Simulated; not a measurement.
A first try at the interaction energy of a dimer with the counterpoise correction of H3NSi, SMILES N[SiH], using the program's Python interface.

The script, `dimer_h3nsi.py`:
```python
from dataclasses import dataclass

import dft as az


@dataclass
class Settings:
    basis_set: str = "def2-SVP"
    xc: str = "pbe0"


opts = Settings()

FIRST = [
    ("N", (-0.2174, -0.652, 0.4372)),
    ("Si", (0.4637, 0.9148, 0.6026)),
    ("H", (0.2625, -1.1958, -0.2003)),
    ("H", (-1.0905, -0.5012, -0.0484)),
    ("H", (0.5816, 1.434, -0.791)),
]
SECOND = [
    ("N", (-0.7388, -1.9583, -1.9122)),
    ("Si", (-1.5085, -3.3968, -1.379)),
    ("H", (-1.2216, -1.5271, -2.6287)),
    ("H", (0.0903, -2.2757, -2.3946)),
    ("H", (-1.7477, -4.1898, -2.6198)),
]

def energy(atoms, ghosts=()):
    molecule = az.Crystal.molecule()
    for symbol, xyz in atoms:
        molecule = molecule.atom(symbol, xyz)
    calc = (
        molecule.calculation()
        .basis(gaussian=opts.basis_set)
        .functional(opts.xc)
    )
    deck = calc.input()
    if ghosts:
        deck = deck.set(az.key.basis.gaussian.ghost_atoms, [{"symbol": s, "position_ang": list(xyz)} for s, xyz in ghosts])
    return az.Session.from_dict(deck).plan().execute().report()["free_energy_ev"]


def main() -> None:
    both = energy(FIRST + SECOND)
    alone = energy(FIRST) + energy(SECOND)
    ghosted = energy(FIRST, SECOND) + energy(SECOND, FIRST)
    print(f"dimer {both:.6f} eV")
    print(f"interaction, uncorrected   {(both - alone):8.3f} eV")
    print(f"interaction, counterpoise  {(both - ghosted):8.3f} eV")
    print(f"basis-set superposition    {(alone - ghosted):8.3f} eV")


if __name__ == "__main__":
    main()
```

```console
$ python dimer_h3nsi.py
Traceback (most recent call last):
  File "dimer_h3nsi.py", line 55, in <module>
    main()
    ~~~~^^
  File "dimer_h3nsi.py", line 45, in main
    both = energy(FIRST + SECOND)
  File "dimer_h3nsi.py", line 41, in energy
    return az.Session.from_dict(deck).plan().execute().report()["free_energy_ev"]
           ~~~~~~~~~~~~~~~~~~~~~~~~~~~~~~~~~~~~~~~~~~~~~~~~~~^^
TypeError: 'dict' object is not callable
```

What is wrong, and how is it mended?

The fault: report is a dict, not a method. Mended:

```diff
--- before
+++ after
@@ -40,3 +40,3 @@
         deck = deck.set(az.key.basis.gaussian.ghost_atoms, [{"symbol": s, "position_ang": list(xyz)} for s, xyz in ghosts])
-    return az.Session.from_dict(deck).plan().execute().report()["free_energy_ev"]
+    return az.Session.from_dict(deck).plan().execute().report["free_energy_ev"]
```

The mended script runs so:

```console
$ python dimer_h3nsi.py
dimer -18811.199181 eV
interaction, uncorrected      0.028 eV
interaction, counterpoise     0.139 eV
basis-set superposition       0.111 eV
```

Total energies depend on the basis set; only differences at equal settings carry meaning. The dimer is a generated trial pose of unrelaxed monomers, not a minimum, so the figure is no binding energy, and the basis set is small. This level lacks the dispersion part of the attraction (electrostatics and induction are there), which can decide the sign where the interaction is weak. The whole script took 8.9 s on 1 thread of Arm Neoverse V1 (shared host), peak memory 0.23 GiB.

(Lines on the test bed's own set-up are left out of the output.)
